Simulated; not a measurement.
# SnAu: the cost of one run

Computed with an electronic-structure code (reference: DFT r2SCAN, plane waves, PAW, scalar-relativistic, no spin polarisation, unless a step's input says otherwise).

### Step 1. Starting point

It takes space group Pm-3m (No. 221, cubic). The conventional cell has a = 3.516 Å, b = 3.516 Å, c = 3.516 Å, α = 90.00°, β = 90.00°, γ = 90.00°. Au (site symmetry m-3m) has 8 Sn at 3.05 Å as nearest neighbours. Around Sn (site symmetry m-3m) lie 8 Au at 3.05 Å.

As a file:

```
CELL_PARAMETERS angstrom
3.51635 0.00000 0.00000
0.00000 3.51635 0.00000
0.00000 0.00000 3.51635
ATOMIC_POSITIONS crystal
Au 0.00000 0.00000 0.00000
Sn 0.50000 0.50000 0.50000
```

### Step 2. The reference run

input.yaml reads:

```yaml
crystal:
  lattice:
    - [3.516348, 0.0, 0.0]
    - [0.0, 3.516348, 0.0]
    - [0.0, 0.0, 3.516348]
  atoms:
    - { symbol: Au, position: [0.0, 0.0, 0.0] }
    - { symbol: Sn, position: [0.5, 0.5, 0.5] }
  symmetry: { tolerance: 0.0003 }
kpoints:
  mp_grid: { grid: [5, 5, 5], shift: [0, 0, 0] }
magnetization:
  spin_polarized: false
scf:
  occupations: { method: fermi_dirac }
hamiltonian:
  pseudopotentials: { kind: paw }
  xc: r2scan
basis:
  ecutwfc: 500
output:
  forces: true
  stress: true
  eigenvalues: true
```

Started as:

```bash
$ dft run input.yaml --threads 1 --pin off --max-ram 2560MiB --backend cpu --events-out ev --progress --plain --runs-dir out
```

**Question.** How long does this run take on 1 thread of an x86-64 CPU, shared host, and how much memory does it need?

About 4.2 s, with a peak of 0.5 GiB.
